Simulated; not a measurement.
# HfB2: from a guess to a relaxed structure, part 2 of 3

Where does this trial cell of HfB2 go when cell and atoms are let free?

DFT PBE, scalar-relativistic, plane waves, PAW. Earlier steps stand in the parts before.

### 3 A loose first relaxation

input.yaml reads:

```yaml
crystal:
  lattice:
    - [4.26929116, 0.0, 0.0]
    - [-2.13464558, 3.6973146, 0.0]
    - [0.0, 0.0, 5.36761575]
  atoms:
    - { symbol: Hf, position: [0.0, 0.0, 0.78050787] }
    - { symbol: Hf, position: [0.0, 0.0, 0.21949213] }
    - { symbol: B, position: [0.66666667, 0.33333333, 0.5] }
    - { symbol: B, position: [0.86735785, 0.13264215, 0.5] }
    - { symbol: B, position: [0.86735785, 0.73471571, 0.5] }
    - { symbol: B, position: [0.26528429, 0.13264215, 0.5] }
basis:
  ecutwfc: 420
kpoints:
  mp_grid: { grid: [6, 6, 4] }
hamiltonian:
  xc: pbe
scf:
  occupations: { method: gaussian, width: 0.1 }
  lower_state_search: "off"
output:
  forces: true
  stress: true
  eigenvalues: true
relax:
  adjacent_minimum: "off"
  f_tol: 0.04
  max_steps: 70
  cell: { stress_tol: 0.4 }
```

On the command line:

```bash
$ dft run input.yaml --threads 1 --pin off --max-ram 2560MiB --backend cpu --events-out ev --progress --plain --runs-dir out
```

What it wrote:

```text
Warning: RAYON_NUM_THREADS=1 ignored (pool sized by the plan → 1); use --threads N
Engine: dft, aarch64-unknown-linux-gnu
Pseudopotentials: kind: paw
Pseudopotential: Hf, paw, valence charge 26, recommended cutoff 420 eV (normal), Hf.paw
Pseudopotential: B, paw, valence charge 3, recommended cutoff 420 eV (normal), B.paw
Functional definition: PBE
  parameter kappa = 0.804
  parameter beta = 0.06672455060314922
  exchange = pbe_x(kappa = kappa, mu = beta*pi^2/3)
  correlation = pbe_c(beta = beta)
Crystal: 6 atoms, lattice volume = 84.727 Å³
Basis set: ecut = 420 eV, 1655 PW (Γ), exchange–correlation on 60×60×72 points (8 copies of the dense FFT grid, shifted against one another)
Bands: 39, of which v1, the nominal top of the filled ones, is band 32 counted from 1 (31 counted from 0)
Symmetry: 12 space group operations
Space group: P-6m2 (ITA 187), of the structure as read, at distance tolerance 4.4e-5 Å
k-points: 21 of 144 (time reversal used)
Non-local potential: Hf, projectors of the file, l = 0: 3, l = 1: 2, l = 2: 2, l = 3: 3
Non-local potential: B, projectors of the file, l = 0: 2, l = 1: 2, l = 2: 1
PAW form: soft (Blöchl's): semilocal exchange-correlation on the pseudo side does not see the compensation charge
PAW one-centre angular grid: Hf, 590 points (default); XC on 64 Gauss nodes
PAW one-centre angular grid: B, 110 points (default); XC on 64 Gauss nodes
Initial density: superposition of atomic densities (neutral atoms: chi_scale 0, normalization atom), corrected by the library's trained network
Initial wavefunctions: pseudopotential atomic-orbital guess
Functional: x = pbe(κ = 0.804, μ = 0.2195149727645171), c = pbe(β = 0.06672455060314922)
SCF iter   1: F=—  HF=-32048.321003 eV  |F-HF|=—  |Δ(HF+E_count)|=         —  Δρ=1.91e-2  dr2=2.90e-1  ethr=1.77e-3  ⟨swp⟩=6.2  Hψ=3397  notcnv=0
preconditioner: auto → LDOS  [metal: Δε(μ)=0.010 eV  Ē_g=14.892 eV  σ=0.100 eV  W_gap=0.06  n_scr=22 (ndim 8)  ℏωp=30.7 eV  f_vac=0.074  D(μ)=3.42/eV (n_scr^D=22)  β→1.0]
SCF iter   2: F=—  HF=-32048.269164 eV  |F-HF|=—  |Δ(HF+E_count)|=   5.18e-2  Δρ=1.07e-2  dr2=1.01e-1  ethr=4.54e-4  ⟨swp⟩=3.0  Hψ=1822  notcnv=0  defer=31
SCF iter   3: F=—  HF=-32048.245518 eV  |F-HF|=—  |Δ(HF+E_count)|=   2.36e-2  Δρ=2.61e-3  dr2=9.64e-3  ethr=1.58e-4  ⟨swp⟩=2.3  Hψ=1543  notcnv=0  defer=31
SCF iter   4: F=—  HF=-32048.245292 eV  |F-HF|=—  |Δ(HF+E_count)|=   2.26e-4  Δρ=9.24e-4  dr2=1.20e-3  ethr=1.51e-5  ⟨swp⟩=2.0  Hψ=1420  notcnv=0  defer=31
SCF iter   5: F=—  HF=-32048.245678 eV  |F-HF|=—  |Δ(HF+E_count)|=   3.86e-4  Δρ=6.61e-4  dr2=4.70e-4  ethr=1.87e-6  ⟨swp⟩=2.0  Hψ=1464  notcnv=0  defer=31
SCF iter   6: F=—  HF=-32048.245467 eV  |F-HF|=—  |Δ(HF+E_count)|=   2.11e-4  Δρ=1.66e-4  dr2=2.51e-5  ethr=7.35e-7  ⟨swp⟩=2.0  Hψ=1464  notcnv=0  defer=31
SCF iter   7: F=—  HF=-32048.245469 eV  |F-HF|=—  |Δ(HF+E_count)|=   2.11e-6  Δρ=5.51e-5  dr2=2.85e-6  ethr=3.93e-8  ⟨swp⟩=2.3  Hψ=1282  notcnv=0  defer=31
SCF iter   8: F=—  HF=-32048.245472 eV  |F-HF|=—  |Δ(HF+E_count)|=   2.38e-6  Δρ=1.07e-5  dr2=1.04e-7  ethr=4.45e-9  ⟨swp⟩=2.0  Hψ=1076  notcnv=0  defer=31
SCF iter   9: F=-32048.245472 eV  HF=-32048.245472 eV  |F-HF|=3.21e-9  |Δ(HF+E_count)|=   7.42e-8  Δρ=3.39e-6  dr2=7.19e-9  ethr=1.56e-10  ⟨swp⟩=10.7  Hψ=3982  notcnv=0
SCF 1 converged in 9 iterations: F = -32048.245472 eV  dr2 = 7.19e-9
relax step   1: F+E_penalty+E_count = -32048.24547172 eV  Δ(F+E_penalty+E_count) = +0.000e0 eV  max|allowed force component| = 1.905e1 eV/Å  Δτ_max = 0.0000 Å  P = +80.073 GPa  Ω = 84.727 Å³  (9 SCF iters, dr2 threshold 1.00e-7 eV, accepted)
Crystal: 6 atoms, lattice volume = 91.209 Å³
Basis set: ecut = 420 eV, 1801 PW (Γ), exchange–correlation on 60×60×72 points (8 copies of the dense FFT grid, shifted against one another)
Initial density: handed on by an earlier stage of this run
Initial wavefunctions: those handed on with the density
SCF iter   1: F=—  HF=-32054.499934 eV  |F-HF|=—  |Δ(HF+E_count)|=         —  Δρ=3.38e-2  dr2=2.41e0  ethr=3.10e-3  ⟨swp⟩=7.3  Hψ=3034  notcnv=0
preconditioner: auto → LDOS  [metal: Δε(μ)=0.050 eV  Ē_g=10.907 eV  σ=0.100 eV  W_gap=0.26  n_scr=22 (ndim 8)  ℏωp=26.9 eV  f_vac=0.060  D(μ)=2.39/eV (n_scr^D=20)  β→1.0]
SCF iter   2: F=—  HF=-32054.163459 eV  |F-HF|=—  |Δ(HF+E_count)|=   3.36e-1  Δρ=1.92e-2  dr2=7.65e-1  ethr=3.10e-3  ⟨swp⟩=3.0  Hψ=1470  notcnv=0  defer=30
SCF iter   3: F=—  HF=-32054.045610 eV  |F-HF|=—  |Δ(HF+E_count)|=   1.18e-1  Δρ=5.71e-3  dr2=5.44e-2  ethr=1.20e-3  ⟨swp⟩=3.2  Hψ=1619  notcnv=0  defer=38
SCF iter   4: F=—  HF=-32054.033730 eV  |F-HF|=—  |Δ(HF+E_count)|=   1.19e-2  Δρ=2.22e-3  dr2=7.76e-3  ethr=8.50e-5  ⟨swp⟩=2.0  Hψ=1517  notcnv=0  defer=39
SCF iter   5: F=—  HF=-32054.031496 eV  |F-HF|=—  |Δ(HF+E_count)|=   2.23e-3  Δρ=6.92e-4  dr2=2.61e-4  ethr=1.21e-5  ⟨swp⟩=2.0  Hψ=1312  notcnv=0  defer=39
SCF iter   6: F=—  HF=-32054.031491 eV  |F-HF|=—  |Δ(HF+E_count)|=   5.12e-6  Δρ=3.20e-4  dr2=5.32e-5  ethr=4.07e-7  ⟨swp⟩=2.0  Hψ=1446  notcnv=0  defer=39
SCF iter   7: F=—  HF=-32054.031515 eV  |F-HF|=—  |Δ(HF+E_count)|=   2.40e-5  Δρ=1.03e-4  dr2=9.06e-6  ethr=8.32e-8  ⟨swp⟩=2.0  Hψ=963  notcnv=0  defer=39
SCF iter   8: F=-32054.031515 eV  HF=-32054.031515 eV  |F-HF|=2.05e-7  |Δ(HF+E_count)|=   1.53e-7  Δρ=2.39e-5  dr2=5.71e-7  ethr=9.37e-10  ⟨swp⟩=10.3  Hψ=4613  notcnv=0
SCF 2 converged in 8 iterations: F = -32054.031515 eV  dr2 = 5.71e-7
relax step   2: F+E_penalty+E_count = -32054.03151515 eV  Δ(F+E_penalty+E_count) = -5.786e0 eV  max|allowed force component| = 8.215e0 eV/Å  Δτ_max = 0.0763 Å  P = +49.363 GPa  Ω = 91.209 Å³  energy of the carried Pulay correction = -1.095e-2 eV  (8 SCF iters, dr2 threshold 6.00e-7 eV, accepted)
Crystal: 6 atoms, lattice volume = 97.307 Å³
Basis set: ecut = 420 eV, 1921 PW (Γ), exchange–correlation on 60×60×72 points (8 copies of the dense FFT grid, shifted against one another)
SCF iter   1: F=—  HF=-32057.361296 eV  |F-HF|=—  |Δ(HF+E_count)|=         —  Δρ=2.69e-2  dr2=2.26e0  ethr=3.10e-3  ⟨swp⟩=7.1  Hψ=3001  notcnv=0
preconditioner: auto → LDOS  [metal: Δε(μ)=0.068 eV  Ē_g=10.767 eV  σ=0.100 eV  W_gap=0.37  n_scr=22 (ndim 8)  ℏωp=26.1 eV  f_vac=0.050  D(μ)=3.08/eV (n_scr^D=22)  β→1.0]
SCF iter   2: F=—  HF=-32056.993767 eV  |F-HF|=—  |Δ(HF+E_count)|=   3.68e-1  Δρ=8.41e-3  dr2=6.40e-2  ethr=3.10e-3  ⟨swp⟩=2.7  Hψ=1301  notcnv=0  defer=32
SCF iter   3: F=—  HF=-32057.024903 eV  |F-HF|=—  |Δ(HF+E_count)|=   3.11e-2  Δρ=6.76e-3  dr2=5.99e-2  ethr=9.99e-5  ⟨swp⟩=3.1  Hψ=2170  notcnv=0  defer=32
SCF iter   4: F=—  HF=-32056.976992 eV  |F-HF|=—  |Δ(HF+E_count)|=   4.79e-2  Δρ=1.74e-3  dr2=3.89e-3  ethr=9.35e-5  ⟨swp⟩=2.7  Hψ=1741  notcnv=0  defer=32
SCF iter   5: F=—  HF=-32056.975760 eV  |F-HF|=—  |Δ(HF+E_count)|=   1.23e-3  Δρ=3.64e-4  dr2=1.76e-4  ethr=6.08e-6  ⟨swp⟩=2.0  Hψ=1537  notcnv=0  defer=32
SCF iter   6: F=—  HF=-32056.975813 eV  |F-HF|=—  |Δ(HF+E_count)|=   5.24e-5  Δρ=1.78e-4  dr2=5.04e-5  ethr=2.76e-7  ⟨swp⟩=2.0  Hψ=1471  notcnv=0  defer=32
SCF iter   7: F=—  HF=-32056.975801 eV  |F-HF|=—  |Δ(HF+E_count)|=   1.20e-5  Δρ=3.48e-5  dr2=1.38e-6  ethr=7.88e-8  ⟨swp⟩=2.0  Hψ=1374  notcnv=0  defer=32
SCF iter   8: F=-32056.975801 eV  HF=-32056.975801 eV  |F-HF|=4.02e-7  |Δ(HF+E_count)|=   3.89e-7  Δρ=1.61e-5  dr2=5.27e-7  ethr=9.37e-10  ⟨swp⟩=11.0  Hψ=4548  notcnv=0
SCF 3 converged in 8 iterations: F = -32056.975801 eV  dr2 = 5.27e-7
relax step   3: F+E_penalty+E_count = -32056.97580075 eV  Δ(F+E_penalty+E_count) = -2.944e0 eV  max|allowed force component| = 3.364e0 eV/Å  Δτ_max = 0.0463 Å  P = +28.916 GPa  Ω = 97.307 Å³  energy of the carried Pulay correction = -2.054e-2 eV  (8 SCF iters, dr2 threshold 6.00e-7 eV, accepted)
[... from here on, the SCF cycles and remarks between the steps are left out ...]
relax step   4: F+E_penalty+E_count = -32058.49280304 eV  Δ(F+E_penalty+E_count) = -1.517e0 eV  max|allowed force component| = 4.872e-1 eV/Å  Δτ_max = 0.0261 Å  P = +15.436 GPa  Ω = 103.377 Å³  energy of the carried Pulay correction = -2.948e-2 eV  (8 SCF iters, dr2 threshold 6.00e-7 eV, accepted)
relax step   5: F+E_penalty+E_count = -32059.16586213 eV  Δ(F+E_penalty+E_count) = -6.731e-1 eV  max|allowed force component| = 4.817e-1 eV/Å  Δτ_max = 0.0138 Å  P = +7.039 GPa  Ω = 109.814 Å³  energy of the carried Pulay correction = -3.835e-2 eV  (8 SCF iters, dr2 threshold 6.00e-7 eV, accepted)
relax step   6: F+E_penalty+E_count = -32059.38502921 eV  Δ(F+E_penalty+E_count) = -2.192e-1 eV  max|allowed force component| = 3.857e-1 eV/Å  Δτ_max = 0.0154 Å  P = +1.887 GPa  Ω = 115.367 Å³  energy of the carried Pulay correction = -4.556e-2 eV  (8 SCF iters, dr2 threshold 6.00e-7 eV, accepted)
relax step   7: F+E_penalty+E_count = -32059.41379479 eV  Δ(F+E_penalty+E_count) = -2.877e-2 eV  max|allowed force component| = 7.086e-2 eV/Å  Δτ_max = 0.0339 Å  P = -0.149 GPa  Ω = 118.851 Å³  energy of the carried Pulay correction = -4.988e-2 eV  (8 SCF iters, dr2 threshold 6.00e-7 eV, accepted)
relax step   8: F+E_penalty+E_count = -32059.41961734 eV  Δ(F+E_penalty+E_count) = -5.823e-3 eV  max|allowed force component| = 3.473e-2 eV/Å  Δτ_max = 0.0102 Å  P = +0.090 GPa  Ω = 118.349 Å³  energy of the carried Pulay correction = -4.927e-2 eV  (6 SCF iters, dr2 threshold 6.00e-7 eV, accepted)
relax step   9: F+E_penalty+E_count = -32059.62010836 eV  Δ(F+E_penalty+E_count) = -2.005e-1 eV  max|allowed force component| = 5.526e-2 eV/Å  Δτ_max = 0.0000 Å  P = +1.764 GPa  Ω = 118.349 Å³  stress off target by 3.61e0 GPa  SCF on the basis re-selected at this cell (its energy is not comparable with the rows above)  (8 SCF iters)
relax step  10: F+E_penalty+E_count = -32059.65146726 eV  Δ(F+E_penalty+E_count) = -3.136e-2 eV  max|allowed force component| = 9.256e-2 eV/Å  Δτ_max = 0.0186 Å  P = +0.206 GPa  Ω = 121.598 Å³  energy of the carried Pulay correction = -2.471e-3 eV  (7 SCF iters, dr2 threshold 6.00e-7 eV, accepted)
relax step  11: F+E_penalty+E_count = -32059.65242229 eV  Δ(F+E_penalty+E_count) = -9.550e-4 eV  max|allowed force component| = 1.628e-2 eV/Å  Δτ_max = 0.0133 Å  P = -0.037 GPa  Ω = 122.708 Å³  energy of the carried Pulay correction = -3.402e-3 eV  (7 SCF iters, dr2 threshold 5.51e-7 eV, accepted)
iter 1 solved again at ethr=3.21e-8 eV; its pass at ethr=3.10e-3 eV (dr2=2.05e-5 eV) is discarded
SCF iter   1: F=—  HF=-32059.656016 eV  |F-HF|=—  |Δ(HF+E_count)|=         —  Δρ=9.00e-5  dr2=2.94e-6  ethr=3.21e-8  ⟨swp⟩=3.8  Hψ=5498  notcnv=0
preconditioner: auto → LDOS  [metal: Δε(μ)=0.041 eV  Ē_g=10.378 eV  σ=0.100 eV  W_gap=0.23  n_scr=34 (ndim 8)  ℏωp=23.2 eV  f_vac=0.042  D(μ)=6.80/eV (n_scr^D=66)  β→1.0]
SCF iter   2: F=—  HF=-32059.656053 eV  |F-HF|=—  |Δ(HF+E_count)|=   3.75e-5  Δρ=3.51e-5  dr2=2.65e-6  ethr=4.60e-9  ⟨swp⟩=2.2  Hψ=1505  notcnv=0
SCF iter   3: F=—  HF=-32059.656052 eV  |F-HF|=—  |Δ(HF+E_count)|=   1.47e-6  Δρ=1.15e-5  dr2=1.38e-7  ethr=4.14e-9  ⟨swp⟩=2.0  Hψ=1496  notcnv=0
SCF iter   4: F=—  HF=-32059.656052 eV  |F-HF|=—  |Δ(HF+E_count)|=   1.53e-7  Δρ=3.75e-6  dr2=2.54e-8  ethr=2.16e-10  ⟨swp⟩=2.0  Hψ=1497  notcnv=0
SCF iter   5: F=—  HF=-32059.656052 eV  |F-HF|=—  |Δ(HF+E_count)|=   3.34e-9  Δρ=1.88e-6  dr2=4.67e-9  ethr=3.97e-11  ⟨swp⟩=2.0  Hψ=1451  notcnv=0
SCF iter   6: F=-32059.656052 eV  HF=-32059.656052 eV  |F-HF|=5.60e-10  |Δ(HF+E_count)|=  4.51e-10  Δρ=8.23e-7  dr2=8.96e-10  ethr=6.00e-12  ⟨swp⟩=4.6  Hψ=2672  notcnv=0
SCF 12 converged in 6 iterations: F = -32059.656052 eV  dr2 = 8.96e-10
relax step  12: F+E_penalty+E_count = -32059.65605153 eV  Δ(F+E_penalty+E_count) = -3.629e-3 eV  max|allowed force component| = 1.406e-2 eV/Å  Δτ_max = 0.0000 Å  P = -0.036 GPa  Ω = 122.708 Å³  stress off target by 2.54e-1 GPa  SCF on the basis re-selected at this cell (its energy is not comparable with the rows above)  (6 SCF iters)
basis re-selected at this cell: Δ(F+E_penalty+E_count) = -3.629e-3 eV, ΔP = +0.001 GPa vs the last step (what re-selecting the basis moved, of the pressure what is left beyond the Pulay correction that the steps carried, after the strain that the cell walked since its last selection, with what the two solves' SCF thresholds leave and, on support functions, any second-order correction that the steps lacked; it is no measure of the basis error at this ecutwfc). This SCF's stress stands 2.54e-1 GPa from its target on what of the cell is left free (relax.cell.stress_tol is 4.00e-1 GPa) and its largest allowed force component is 1.41e-2 eV/Å (relax.f_tol is 4.00e-2 eV/Å): within both
SCF converged after 6 iterations
Free energy (F): -32059.656052 eV
Harris-Foulkes:  -32059.656052 eV  (|F-HF|=5.60e-10)
Internal energy: -32059.622028 eV  (E = F + TS)
E sigma→0 (E₀):  -32059.639040 eV
Entropy (-TS):   -0.034024 eV (-5.671 meV/atom)
Fermi energy:    7.865420 eV
--- Per-component energies (eV) ---
  E_band       = -548.757054
  E_kinetic    = 1038.064199
  E_local      = -15142.318439  (includes V_loc(G=0)·N_el)
  E_nonlocal   = -2439.909379
  E_hartree    = 6916.897662
  E_xc         = -722.569276
  E_vxc        = -676.608567  (∫ρ·V_xc dr)
  E_paw        = -14168.245871  (= ΣΔE_a)
  E_vpaw       = 2838.219339  (= ΣTr[D̂ρ^β])
  E_aug_tail   = -0.000015  (compensation charges beyond the density's cutoff)
  E_ewald      = -7541.540907
  E_smearing   = -0.034024  (= −TS)
  E_closure    = -0.000000  (closes the sum)
  Σ components = -32059.656052   (vs F -32059.656052, Δ=0.00e0)
--- Forces (eV/Å), atoms counted from 1 ---
  atom   1  Hf    -0.00000000    -0.00000000     0.01406044
  atom   2  Hf     0.00000000     0.00000000    -0.01406044
  atom   3  B     -0.00000000     0.00000000     0.00000000
  atom   4  B      0.00064081    -0.00036997     0.00000000
  atom   5  B      0.00000000     0.00073995    -0.00000000
  atom   6  B     -0.00064081    -0.00036997     0.00000000
  max |Σ_I F_I| component: 1.13e-16 eV/Å
--- Stress (GPa, compression-positive) ---
        0.073561       0.000000       0.000000
        0.000000       0.073561       0.000000
        0.000000       0.000000      -0.254430
  P = ⅓ Tr σ = -0.0358 GPa (-0.358 kbar)
--- Band table (eV; the first three rows and the last of 21) ---
  k-point 0: bands = ["-54.7187", "-54.6848", "-23.5043", "-23.4957", "-23.4957", "-23.4403", "-23.4403", "-22.9779", "-4.7978", "-4.7961", "-4.7946", "-4.7936", "-4.6781", "-4.6625", "-4.6625", "-4.6519", "-4.6519", "-4.6409", "-4.6409", "-4.6039", "-4.6039", "-4.5879", "-3.3686", "0.7200", "3.5881", "3.6030", "3.6030", "5.1419", "5.4036", "5.4036", "7.9523", "8.0740", "8.0740", "8.7903", "9.2501", "9.2501", "9.5897", "9.5897", "10.0086"]
  k-point 1: bands = ["-54.7186", "-54.6850", "-23.4952", "-23.4952", "-23.4874", "-23.4407", "-23.4407", "-22.9968", "-4.7976", "-4.7963", "-4.7945", "-4.7936", "-4.6691", "-4.6621", "-4.6621", "-4.6523", "-4.6523", "-4.6389", "-4.6389", "-4.6069", "-4.6061", "-4.6061", "-3.2773", "0.7533", "2.9817", "3.6433", "3.6433", "5.4557", "5.4557", "5.9877", "7.3300", "7.5544", "7.5544", "8.7373", "8.9742", "8.9742", "9.7639", "9.7639", "11.0902"]
  k-point 2: bands = ["-54.7184", "-54.6852", "-23.4948", "-23.4948", "-23.4692", "-23.4412", "-23.4412", "-23.0171", "-4.7973", "-4.7966", "-4.7945", "-4.7936", "-4.6617", "-4.6617", "-4.6528", "-4.6528", "-4.6487", "-4.6366", "-4.6366", "-4.6363", "-4.6086", "-4.6086", "-3.1827", "0.7932", "2.5581", "3.6854", "3.6854", "5.5200", "5.5200", "6.5786", "7.1837", "7.1837", "7.6255", "7.7652", "8.7156", "8.7156", "10.0906", "10.0906", "12.5509"]
  k-point 20: bands = ["-54.7182", "-54.6850", "-23.5016", "-23.5014", "-23.4677", "-23.4475", "-23.4473", "-23.0158", "-4.7967", "-4.7957", "-4.7956", "-4.7947", "-4.6614", "-4.6612", "-4.6530", "-4.6520", "-4.6432", "-4.6371", "-4.6370", "-4.6356", "-4.6104", "-4.6099", "-2.4974", "-0.5699", "1.9354", "3.8906", "4.6171", "5.4850", "6.4200", "6.6967", "7.1959", "7.8980", "8.0393", "9.0636", "9.7349", "9.9086", "10.0427", "10.0917", "10.4514"]
--- Relaxed structure (10 steps of the walk, 10 accepted, 2 SCFs on fresh bases) ---
  F+E_penalty+E_count = -32059.65605153 eV   max|allowed force component| = 1.406e-2 eV/Å   (the final SCF, on the basis selected at the relaxed cell)
  cell:  # Å, volume = 122.7080 Å³
    - [4.5223313085717916, 4.247255322795401e-33, -2.7649352772291183e-17]
    - [-2.2611656542858958, 3.9164537975528946, 1.3824676386145591e-17]
    - [-3.4762468960339766e-17, -1.5691198351545476e-34, 6.928152999489262]
  atoms:
    - { symbol: Hf, position: [-6.189879353573249e-17, 1.473715904942258e-17, 0.7924241608277754] }
    - { symbol: Hf, position: [-6.13443520564393e-17, 1.473715904942258e-17, 0.20757583917222414] }
    - { symbol: B, position: [0.6666666666666666, 0.3333333333333334, 0.5] }
    - { symbol: B, position: [0.8747596473659337, 0.12524035263406638, 0.5] }
    - { symbol: B, position: [0.8747596473659336, 0.7495192947318675, 0.5] }
    - { symbol: B, position: [0.25048070526813265, 0.12524035263406638, 0.5] }
```

Wall time 1.8 min (1 thread of Arm Neoverse V1, shared host); peak memory 0.39 GiB.

Relaxation path:

| step | energy from step 1 (eV/cell) | largest force component (eV/Å) | pressure (GPa) | volume (Å³) |
| --- | --- | --- | --- | --- |
| 1 | 0.0000 | 19.0549 | 80.07 | 84.73 |
| 2 | -5.7860 | 8.2148 | 49.36 | 91.21 |
| 3 | -8.7303 | 3.3636 | 28.92 | 97.31 |
| 4 | -10.2473 | 0.4872 | 15.44 | 103.38 |
| 5 | -10.9204 | 0.4817 | 7.04 | 109.81 |
| 6 | -11.1396 | 0.3857 | 1.89 | 115.37 |
| 7 | -11.1683 | 0.0709 | -0.15 | 118.85 |
| 8 | -11.1741 | 0.0347 | 0.09 | 118.35 |
| 9 | -11.3746 | 0.0553 | 1.76 | 118.35 |
| 10 | -11.4060 | 0.0926 | 0.21 | 121.60 |
| 11 | -11.4070 | 0.0163 | -0.04 | 122.71 |
| 12 | -11.4106 | 0.0141 | -0.04 | 122.71 |

Step 1 is the start. Steps 9, 12 each repeat the geometry before them on a plane-wave basis chosen anew, so the energy can jump there without any move.

|  | before | after | change |
| --- | --- | --- | --- |
| a (Å) | 4.269 | 4.522 | +5.9 % |
| b (Å) | 4.269 | 4.522 | +5.9 % |
| c (Å) | 5.368 | 6.928 | +29.1 % |
| volume (Å³/atom) | 14.12 | 20.45 | +44.8 % |
| shortest distance (Å) | 1.484 | 1.630 | +9.8 % |
| space group (0.01 Å) | P-6m2 | P-6m2 | same |

Forces and stress were held to the start's 12 operations: a distortion of lower symmetry was not tested.

[end of part 2 of 3]
